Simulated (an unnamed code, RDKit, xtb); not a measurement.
**CH10GeOSi2: ranking a sample of isomers**

A sample of isomers of CH10GeOSi2 is drawn. Aim: find which of them has the lowest free energy at 298.15 K, then its properties. The sample is small against all isomers, and the most stable one of this formula need not be in it.

Plan: many cheap relaxations first (GFN2-xTB), then density-functional screening, relaxation at B3LYP/def2-SVP, vibrations (at GFN2-xTB) and a final energy. The numbers are computed, not measured.

## 1. Possible bonding patterns

Isomers were taken from a list of plausible structures; this is a sample, not all of them. That gives 12 candidates.

| label | SMILES | spin |
| --- | --- | --- |
| c148 | C[Si@@H]([GeH3])O[SiH3] | singlet |
| c165 | C[SiH2][Si@H](O)[GeH3] | singlet |
| c239 | [SiH3][CH2][GeH2][O][SiH3] | singlet |
| c323 | [CH3][GeH2][SiH2]O[SiH3] | singlet |
| c366 | [SiH3]C([SiH3])[O][GeH3] | singlet |
| c511 | [SiH3]C[SiH2][O][GeH3] | singlet |
| c639 | CO[Si@@H]([SiH3])[GeH3] | singlet |
| c683 | [SiH3]O[SiH2][CH2][GeH3] | singlet |
| c742 | CO[SiH2][SiH2][GeH3] | singlet |
| c908 | C[O][GeH]([SiH3])[SiH3] | singlet |
| c938 | C[Si@@H]([SiH3])[O][GeH3] | singlet |
| c944 | C[O][GeH2][SiH2][SiH3] | singlet |

Candidates are built by distance geometry, with a force field where one applies, in up to four conformers (letters a to d).

## 2. First filter: tight binding

All 36 starts are relaxed the same way. One of them, c683c (taken from a list of plausible isomers, embedded by distance geometry and UFF), in full:

start.xyz reads:

```xyz
15
c683c
C     -0.110139    -1.524419     2.176790
Ge    -2.008717    -1.217719     2.148042
O      0.227694     0.710787     0.296556
Si     1.026465    -0.207525    -0.980980
Si     0.750471     0.055954     1.784698
H      0.618990    -1.578215    -0.922408
H      0.652809     0.339605    -2.285035
H      2.479419    -0.081438    -0.821976
H      2.215974    -0.158352     1.767460
H      0.468929     1.056969     2.864066
H      0.156572    -2.281200     1.480276
H      0.152252    -1.852128     3.233999
H     -2.430114    -0.832052     0.686291
H     -2.443916    -0.117047     3.125704
H     -2.774945    -2.558987     2.500595
```

The run is started by

```console
$ xtb start.xyz --gfn 2 --opt
```

The log of the run, cut to the lines that bear on the results:

```text
* xtb version 6.7.1
[...]
          :  # basis functions                  48          :
[...]
          :  # electrons                        32          :
[...]
          :  Hamiltonian                  GFN2-xTB          :
[...]
          :  net charge                          0          :
          :  unpaired electrons                  0          :
[...]
   *** convergence criteria satisfied after 15 iterations ***
[...]
   *** GEOMETRY OPTIMIZATION CONVERGED AFTER 40 ITERATIONS ***
[...]
   *** convergence criteria satisfied after 3 iterations ***
[...]
         ::                     SUMMARY                     ::
         :::::::::::::::::::::::::::::::::::::::::::::::::::::
         :: total energy             -16.787617485494 Eh    ::
         :: gradient norm              0.000469193981 Eh/a0 ::
         :: HOMO-LUMO gap              5.438840593835 eV    ::
         ::.................................................::
         :: SCC energy               -16.934617238609 Eh    ::
         :: -> isotropic ES            0.047456414531 Eh    ::
         :: -> anisotropic ES          0.002887776851 Eh    ::
         :: -> anisotropic XC          0.002930281557 Eh    ::
         :: -> dispersion             -0.011480869086 Eh    ::
         :: repulsion energy           0.146999753115 Eh    ::
         :: add. restraining           0.000000000000 Eh    ::
         :: total charge              -0.000000000000 e     ::
         :::::::::::::::::::::::::::::::::::::::::::::::::::::
[...]
        16        2.0000           -0.3971299             -10.8065 (HOMO)
        17                         -0.1972562              -5.3676 (LUMO)
[...]
     #   Z          covCN         q      C6AA      α(0)
     1   6          3.612    -0.196    24.952     7.211
     2  32          3.768     0.097   169.789    23.388
     3   8          1.540    -0.449    21.910     6.314
     4  14          3.599     0.520    97.634    18.979
     5  14          3.620     0.536    96.964    18.898
     6   1          0.918    -0.095     5.392     3.632
     7   1          0.918    -0.094     5.347     3.617
     8   1          0.919    -0.088     5.174     3.557
     9   1          0.918    -0.091     5.256     3.586
    10   1          0.918    -0.089     5.208     3.569
    11   1          0.925     0.032     2.561     2.502
    12   1          0.925     0.025     2.659     2.550
    13   1          0.939    -0.034     3.718     3.015
    14   1          0.938    -0.038     3.799     3.047
[...]
     #   Z sym  total        # sym  WBO       # sym  WBO       # sym  WBO
 ---------------------------------------------------------------------------
     1   6      3.975 --    12      0.970    11      0.965     2      0.938
                             5      0.869
     2  32      3.605 --     1      0.938    14      0.867    13      0.865
                            15      0.858
     3   8      2.344 --     5      1.111     4      1.081
     4  14      3.811 --     3      1.081     8      0.893     7      0.889
                             6      0.889
     5  14      3.812 --     3      1.111    10      0.882     9      0.880
                             1      0.869
     6   1      0.991 --     4      0.889
     7   1      0.991 --     4      0.889
     8   1      0.991 --     4      0.893
     9   1      0.991 --     5      0.880
[...]
molecular dipole:
                 x           y           z       tot (Debye)
 q only:        0.119       0.061      -0.092
   full:        0.217      -0.081       0.064       0.610
molecular quadrupole (traceless):
[...]
          | TOTAL ENERGY              -16.787617485494 Eh   |
          | GRADIENT NORM               0.000469193981 Eh/α |
          | HOMO-LUMO GAP               5.438840593835 eV   |
           -------------------------------------------------
[...]
```

## 3. The minima found

36 of the 36 relaxations converged; 1 ended on a minimum already found. 35 distinct structures remain, the lowest 22 here:

| label | start | SMILES after | spin | energy (kcal/mol) |
| --- | --- | --- | --- | --- |
| c323c | drawn | [CH3][GeH2][SiH2]O[SiH3] | singlet | 0.0 |
| c323d | drawn | [CH3][GeH2][SiH2]O[SiH3] | singlet | 0.1 |
| c323b | drawn | [CH3][GeH2][SiH2]O[SiH3] | singlet | 0.3 |
| c323a | drawn | [CH3][GeH2][SiH2]O[SiH3] | singlet | 0.7 |
| c148c | drawn | C[Si@@H]([GeH3])O[SiH3] | singlet | 2.6 |
| c148a | drawn | C[Si@@H]([GeH3])O[SiH3] | singlet | 2.7 |
| c148b | drawn | C[Si@@H]([GeH3])O[SiH3] | singlet | 3.0 |
| c683c | drawn | [SiH3]O[SiH2][CH2][GeH3] | singlet | 7.5 |
| c683b | drawn | [SiH3]O[SiH2][CH2][GeH3] | singlet | 8.0 |
| c683d | drawn | [SiH3]O[SiH2][CH2][GeH3] | singlet | 8.1 |
| c239d | drawn | [SiH3][CH2][GeH2][O][SiH3] | singlet | 24.2 |
| c239a | drawn | [SiH3][CH2][GeH2][O][SiH3] | singlet | 24.4 |
| c239b | drawn | [SiH3][CH2][GeH2][O][SiH3] | singlet | 25.2 |
| c239c | drawn | [SiH3][CH2][GeH2][O][SiH3] | singlet | 25.8 |
| c511a | drawn | [SiH3]C[SiH2][O][GeH3] | singlet | 28.8 |
| c511b | drawn | [SiH3]C[SiH2][O][GeH3] | singlet | 30.1 |
| c938c | drawn | C[Si@@H]([SiH3])[O][GeH3] | singlet | 35.4 |
| c938b | drawn | C[Si@@H]([SiH3])[O][GeH3] | singlet | 35.6 |
| c938a | drawn | C[Si@@H]([SiH3])[O][GeH3] | singlet | 35.8 |
| c742a | drawn | CO[SiH2][SiH2][GeH3] | singlet | 49.2 |
| c639b | drawn | CO[Si@@H]([SiH3])[GeH3] | singlet | 49.5 |
| c639a | drawn | CO[Si@@H]([SiH3])[GeH3] | singlet | 49.5 |

## 4. Second filter: single points

A choice of the minima (the low ones first, few conformers of a pattern, up to a cap) and the lowest that fell apart get a single point at r2SCAN-D4/def2-SVP on the tight-binding geometry, and one at HF/STO-3G for comparison. The lowest singlets are also tried as triplets at the same geometry (label ending in t). Within 30 kcal/mol but not screened, among others: c323b, c323a, c148b, c683d, c239b, c239c. The first, c323c:

input.yaml reads:

```yaml
crystal:
  periodic: [false, false, false]
  atoms:
    - {symbol: C, position_ang: [3.527056, -0.666052, 1.265790]}
    - {symbol: Ge, position_ang: [1.782366, -0.784207, 0.350640]}
    - {symbol: O, position_ang: [-0.238806, -3.188256, -0.641279]}
    - {symbol: Si, position_ang: [1.348500, -2.928554, -0.469502]}
    - {symbol: Si, position_ang: [-1.805781, -2.907739, -0.340295]}
    - {symbol: H, position_ang: [3.736872, 0.346475, 1.599939]}
    - {symbol: H, position_ang: [4.330487, -0.973629, 0.600306]}
    - {symbol: H, position_ang: [3.550142, -1.317945, 2.135758]}
    - {symbol: H, position_ang: [0.758936, -0.229977, 1.321457]}
    - {symbol: H, position_ang: [1.796036, 0.298578, -0.709724]}
    - {symbol: H, position_ang: [1.892196, -3.142477, -1.810738]}
    - {symbol: H, position_ang: [1.830334, -3.964868, 0.449022]}
    - {symbol: H, position_ang: [-1.930292, -1.610149, 0.323181]}
    - {symbol: H, position_ang: [-2.441834, -2.920888, -1.653779]}
    - {symbol: H, position_ang: [-2.245347, -4.000712, 0.523514]}
basis:
  gaussian:
    orbitals: def2-SVP
hamiltonian:
  xc: r2scan
  dispersion: d4
scf:
  lower_state_search: "off"
```

The run is started by

```console
$ dft run input.yaml --threads 4 --pin off --max-ram 7830MiB --events-out events.jsonl --progress --plain --runs-dir runs
```

The log of the run, cut to the lines that bear on the results:

```text
Warning: RAYON_NUM_THREADS=4 ignored (pool sized by the plan → 4); use --threads N
Functional definition: r2SCAN
  name "r2SCAN"
[...]
1624 factors; their error is unknown
[...]
mean field -75504.40099680 eV, -2774.7355579114 hartree, gradient 8.9e-6 eV, S^2 0.000000; 0 other end points of the search recorded, 0 dependent functions left out
reference -75504.40101047 eV, -2774.7355584135 hartree; 42, 42 occupied and 104, 104 virtual orbitals, 1624 factors
Total energy: -75504.49101911 eV, -2774.7388661702 hartree
Checks for a lower state left out: stability, starts, cluster_reference, orbital_swaps, neighbouring_geometries, increment
```

Run time: 2.2 s. Hardware: 4 threads of Arm Neoverse V1, shared host; peak memory 0.21 GiB.

Relative energies in kcal/mol, each column from its lowest structure that stays in one piece:

| label | SMILES | spin | GFN2-xTB | HF/STO-3G | r2SCAN-D4/def2-SVP |
| --- | --- | --- | --- | --- | --- |
| c148c | C[Si@@H]([GeH3])O[SiH3] | singlet | 2.6 | 0.0 | 0.0 |
| c148a | C[Si@@H]([GeH3])O[SiH3] | singlet | 2.7 | 0.8 | 0.2 |
| c683c | [SiH3]O[SiH2][CH2][GeH3] | singlet | 7.5 | 8.7 | 5.3 |
| c683b | [SiH3]O[SiH2][CH2][GeH3] | singlet | 8.0 | 8.3 | 5.6 |
| c323d | [CH3][GeH2][SiH2]O[SiH3] | singlet | 0.1 | 5.8 | 5.6 |
| c323c | [CH3][GeH2][SiH2]O[SiH3] | singlet | 0.0 | 6.0 | 6.4 |
| c511a | [SiH3]C[SiH2][O][GeH3] | singlet | 28.8 | 9.6 | 15.0 |
| c239a | [SiH3][CH2][GeH2][O][SiH3] | singlet | 24.4 | 15.0 | 18.6 |
| c239d | [SiH3][CH2][GeH2][O][SiH3] | singlet | 24.2 | 16.3 | 18.8 |
| c148ct | C[Si@@H]([GeH3])O[SiH3] | triplet | – | – | 133.0 |
| c683ct | [SiH3]O[SiH2][CH2][GeH3] | triplet | – | – | 159.8 |

## 5. Refinement at B3LYP/def2-SVP

5 candidates are relaxed at B3LYP/def2-SVP (chosen among the lowest in one piece, one conformer a pattern). The first, c148c:

input.yaml reads:

```yaml
basis:
  gaussian: {orbitals: def2-SVP}
crystal:
  periodic: [false, false, false]
  atoms:
    - {symbol: C, position_ang: [0.198426, 2.333470, -0.315885]}
    - {symbol: Ge, position_ang: [-0.028595, -0.822871, 1.140597]}
    - {symbol: O, position_ang: [-2.405102, 1.208632, 0.195040]}
    - {symbol: Si, position_ang: [-0.914452, 0.795060, -0.299351]}
    - {symbol: Si, position_ang: [-3.488754, 1.553558, 1.349742]}
    - {symbol: H, position_ang: [-0.234536, 3.132387, -0.910866]}
    - {symbol: H, position_ang: [0.353453, 2.718548, 0.689609]}
    - {symbol: H, position_ang: [1.174085, 2.100005, -0.732274]}
    - {symbol: H, position_ang: [-1.154111, 0.280691, -1.650828]}
    - {symbol: H, position_ang: [0.026204, -0.476923, 2.603473]}
    - {symbol: H, position_ang: [-0.712410, -2.160299, 1.148558]}
    - {symbol: H, position_ang: [1.398739, -1.191456, 0.849005]}
    - {symbol: H, position_ang: [-4.770018, 1.208154, 0.743300]}
    - {symbol: H, position_ang: [-3.356094, 2.980235, 1.643005]}
    - {symbol: H, position_ang: [-3.184563, 0.740720, 2.528888]}
hamiltonian: {xc: {name: B3LYP}}
relax: {f_tol: 0.006}
scf: {lower_state_search: "off"}
```

The run is started by

```console
$ dft run input.yaml --threads 4 --pin off --max-ram 7830MiB --events-out events.jsonl --progress --plain --runs-dir runs
```

The log of the run, cut to the lines that bear on the results:

```text
Warning: RAYON_NUM_THREADS=4 ignored (pool sized by the plan → 4); use --threads N
[...]
Functional definition: B3LYP
  name "B3LYP"
[...]
1532 factors; integrals over basis functions are off by at most 6.0e-4 eV
[...]
mean field -75510.49805471 eV, -2774.9596206568 hartree, gradient 5.5e-6 eV, S^2 0.000000; 0 other end points of the search recorded, 0 dependent functions left out
[...]
reference -75510.49839395 eV, -2774.9596331236 hartree; 42, 42 occupied and 104, 104 virtual orbitals, 1532 factors
relax step   1: F+E_penalty+E_count = -75510.49805471 eV  Δ(F+E_penalty+E_count) = +0.000e0 eV  max|allowed force component| = 8.555e-1 eV/Å  Δτ_max = 0.0000 Å  (14 SCF iters, accepted)
[...]
relax step  10: F+E_penalty+E_count = -75510.82448014 eV  Δ(F+E_penalty+E_count) = -2.731e-5 eV  max|allowed force component| = 5.859e-2 eV/Å  Δτ_max = 0.0505 Å  (20 SCF iters, accepted)
[...]
Atom 6 at     0.761948     2.741629     0.530656 Å, force    -0.000679    -0.000580    -0.000108 eV/Å
Atom 7 at     1.227670     1.946036    -0.998977 Å, force    -0.000821     0.000433     0.000280 eV/Å
Atom 8 at    -1.351940     0.384626    -1.379269 Å, force    -0.001417    -0.001493     0.000297 eV/Å
Atom 9 at     0.699831    -0.330654     2.537666 Å, force    -0.001117     0.001269    -0.000098 eV/Å
Atom 10 at    -0.893679    -1.951364     1.509488 Å, force     0.001968    -0.002229     0.000657 eV/Å
Atom 11 at     1.303458    -1.498660     0.417393 Å, force    -0.000430     0.000256    -0.001236 eV/Å
Atom 12 at    -4.649323     1.143871     0.238654 Å, force    -0.000729     0.000358    -0.001387 eV/Å
Atom 13 at    -4.070381     2.843366     1.878082 Å, force     0.000241     0.002621     0.000163 eV/Å
Atom 14 at    -3.819197     0.489808     2.423288 Å, force     0.000817     0.000440     0.000188 eV/Å
Dipole moment:     0.034106     0.136855    -0.104025 e Å
Checks for a lower state left out: stability, starts, cluster_reference, orbital_swaps, neighbouring_geometries, increment
```

Wall time 1.7 min (4 threads of Arm Neoverse V1, shared host); peak memory 0.39 GiB.

Energy change by step (eV): 0.0000, -0.2900, -0.3155, -0.3222, -0.3237, -0.3246, -0.3254, -0.3258, -0.3264, -0.3264, -0.3268, -0.3273, -0.3279, -0.3280, -0.3282, -0.3290, -0.3300, -0.3308, -0.3319, -0.3329, -0.3338, -0.3345, -0.3349, -0.3352, -0.3354, -0.3356, -0.3359, -0.3363, -0.3362, -0.3366.

After the run. Bond lengths: C1–Si4 1.878 Å, Ge2–Si4 2.406 Å, O3–Si4 1.669 Å, O3–Si5 1.658 Å, C1–H6 1.102 Å, C1–H7 1.102 Å, C1–H8 1.103 Å, Si4–H9 1.497 Å, Ge2–H10 1.546 Å, Ge2–H11 1.546 Å, Ge2–H12 1.547 Å, Si5–H13 1.493 Å, Si5–H14 1.489 Å, Si5–H15 1.492 Å. Some angles: C1–Si4–Ge2 111.5°, C1–Si4–O3 108.6°, Ge2–Si4–O3 109.4°, Si4–O3–Si5 152.3°, C1–Si4–H9 109.7°, Ge2–Si4–H9 108.6°, O3–Si4–H9 109.0°, Si4–C1–H6 110.4°, Si4–C1–H7 111.2°, Si4–C1–H8 110.6°.

## 6. After refinement

| label | spin | r2SCAN-D4/def2-SVP (kcal/mol) | B3LYP/def2-SVP, relaxed (kcal/mol) | time |
| --- | --- | --- | --- | --- |
| c148c | singlet | 0.0 | 0.0 | 1.7 min |
| c323d | singlet | 5.6 | 5.2 | 3.5 min |
| c683c | singlet | 5.3 | 5.7 | 1.7 min |
| c511a | singlet | 15.0 | 16.5 | 1.7 min |
| c239a | singlet | 18.6 | 19.5 | 2.5 min |

c148c: Bond lengths: C1–Si4 1.878 Å, Ge2–Si4 2.406 Å, O3–Si4 1.669 Å, O3–Si5 1.658 Å, C1–H6 1.102 Å, C1–H7 1.102 Å, C1–H8 1.103 Å, Si4–H9 1.497 Å, Ge2–H10 1.546 Å, Ge2–H11 1.546 Å, Ge2–H12 1.547 Å, Si5–H13 1.493 Å, Si5–H14 1.489 Å, Si5–H15 1.492 Å. Some angles: C1–Si4–Ge2 111.5°, C1–Si4–O3 108.6°, Ge2–Si4–O3 109.4°, Si4–O3–Si5 152.3°, C1–Si4–H9 109.7°, Ge2–Si4–H9 108.6°, O3–Si4–H9 109.0°, Si4–C1–H6 110.4°, Si4–C1–H7 111.2°, Si4–C1–H8 110.6°.

c323d: Bond lengths: C1–Ge2 1.976 Å, Ge2–Si4 2.398 Å, O3–Si4 1.669 Å, O3–Si5 1.660 Å, C1–H6 1.100 Å, C1–H7 1.100 Å, C1–H8 1.100 Å, Ge2–H9 1.548 Å, Ge2–H10 1.550 Å, Si4–H11 1.497 Å, Si4–H12 1.496 Å, Si5–H13 1.488 Å, Si5–H14 1.493 Å, Si5–H15 1.493 Å. Some angles: C1–Ge2–Si4 111.5°, Ge2–Si4–O3 107.9°, Si4–O3–Si5 149.7°, C1–Ge2–H9 109.2°, C1–Ge2–H10 109.6°, Si4–Ge2–H9 109.6°, Si4–Ge2–H10 109.6°, Ge2–C1–H6 110.0°, Ge2–C1–H7 110.4°, Ge2–C1–H8 110.2°.

c683c: Bond lengths: C1–Ge2 1.979 Å, O3–Si4 1.659 Å, C1–Si5 1.873 Å, O3–Si5 1.666 Å, Si4–H6 1.488 Å, Si4–H7 1.492 Å, Si4–H8 1.493 Å, Si5–H9 1.495 Å, Si5–H10 1.494 Å, C1–H11 1.103 Å, C1–H12 1.104 Å, Ge2–H13 1.541 Å, Ge2–H14 1.544 Å, Ge2–H15 1.545 Å. Some angles: Ge2–C1–Si5 115.4°, Si4–O3–Si5 151.0°, C1–Si5–O3 108.9°, C1–Ge2–H13 110.5°, C1–Ge2–H14 110.2°, C1–Ge2–H15 109.5°, Ge2–C1–H11 107.7°, Ge2–C1–H12 108.0°, Si5–C1–H11 110.0°, Si5–C1–H12 108.5°.

c511a: Bond lengths: Ge2–O3 1.787 Å, C1–Si4 1.893 Å, C1–Si5 1.878 Å, O3–Si5 1.664 Å, Si4–H6 1.495 Å, Si4–H7 1.490 Å, Si4–H8 1.494 Å, C1–H9 1.104 Å, C1–H10 1.105 Å, Si5–H11 1.497 Å, Si5–H12 1.497 Å, Ge2–H13 1.538 Å, Ge2–H14 1.544 Å, Ge2–H15 1.544 Å. Some angles: Ge2–O3–Si5 139.4°, Si4–C1–Si5 115.9°, C1–Si5–O3 108.3°, O3–Ge2–H13 105.7°, O3–Ge2–H14 108.8°, O3–Ge2–H15 108.8°, C1–Si4–H6 110.1°, C1–Si4–H7 111.1°, C1–Si4–H8 110.6°, Si4–C1–H9 108.2°.

## 7. Are they minima? Harmonic frequencies

The lowest few in one piece go on as finalists (c511a, c239a drop out). In this search the thermal terms come from GFN2-xTB at its own nearest minimum. The first, c148c:

start.xyz reads:

```xyz
15
c148c
C      0.373906     2.320540    -0.410317
Ge     0.135758    -0.842752     1.191991
O     -2.149149     1.572235     0.766500
Si    -0.856883     0.941024    -0.080552
Si    -3.704704     1.505862     1.336512
H     -0.105042     3.134344    -0.979102
H      0.761948     2.741629     0.530656
H      1.227670     1.946036    -0.998977
H     -1.351940     0.384626    -1.379269
H      0.699831    -0.330654     2.537666
H     -0.893679    -1.951364     1.509488
H      1.303458    -1.498660     0.417393
H     -4.649323     1.143871     0.238654
H     -4.070381     2.843366     1.878082
H     -3.819197     0.489808     2.423288
```

The run is started by

```console
$ xtb start.xyz --gfn 2 --ohess tight
```

The log of the run, cut to the lines that bear on the results:

```text
* xtb version 6.7.1
[...]
          :  # basis functions                  48          :
[...]
          :  # electrons                        32          :
[...]
          :  Hamiltonian                  GFN2-xTB          :
[...]
          :  net charge                          0          :
          :  unpaired electrons                  0          :
[...]
   *** convergence criteria satisfied after 15 iterations ***
[...]
   *** GEOMETRY OPTIMIZATION CONVERGED AFTER 44 ITERATIONS ***
[...]
   *** convergence criteria satisfied after 3 iterations ***
[...]
         ::                     SUMMARY                     ::
         :::::::::::::::::::::::::::::::::::::::::::::::::::::
         :: total energy             -16.795391685368 Eh    ::
         :: gradient norm              0.000180727487 Eh/a0 ::
         :: HOMO-LUMO gap              4.848317442782 eV    ::
         ::.................................................::
         :: SCC energy               -16.948172207676 Eh    ::
         :: -> isotropic ES            0.049428321114 Eh    ::
         :: -> anisotropic ES          0.001757986213 Eh    ::
         :: -> anisotropic XC          0.003679840235 Eh    ::
         :: -> dispersion             -0.010740871334 Eh    ::
         :: repulsion energy           0.152780522308 Eh    ::
         :: add. restraining           0.000000000000 Eh    ::
         :: total charge              -0.000000000000 e     ::
         :::::::::::::::::::::::::::::::::::::::::::::::::::::
[...]
        16        2.0000           -0.3805875             -10.3563 (HOMO)
        17                         -0.2024154              -5.5080 (LUMO)
[...]
molecular dipole:
                 x           y           z       tot (Debye)
 q only:       -0.170       0.284      -0.054
   full:       -0.131       0.585      -0.170       1.584
molecular quadrupole (traceless):
[...]
          | TOTAL ENERGY              -16.795391685371 Eh   |
          | TOTAL ENTHALPY            -16.688067492328 Eh   |
          | TOTAL FREE ENERGY         -16.738815806455 Eh   |
          | GRADIENT NORM               0.000180872547 Eh/α |
[...]
```

## 8. Thermal terms of the finalists

As xtb prints them, at 298.15 K, with its own treatment of low modes:

| label | SMILES | spin | lowest mode (cm⁻¹) | zero-point (kcal/mol) | G − E (kcal/mol) |
| --- | --- | --- | --- | --- | --- |
| c148c | C[Si@@H]([GeH3])O[SiH3] | singlet | 7i | 59.6 | 35.5 |
| c323d | [CH3][GeH2][SiH2]O[SiH3] | singlet | 21i | 59.5 | 36.2 |
| c683c | [SiH3]O[SiH2][CH2][GeH3] | singlet | 40 | 58.5 | 35.4 |

c148c, c323d keep an imaginary mode, a small one that points to a nearly free motion; the harmonic terms are rough for it.

(Part 1 of 2 ends here.)
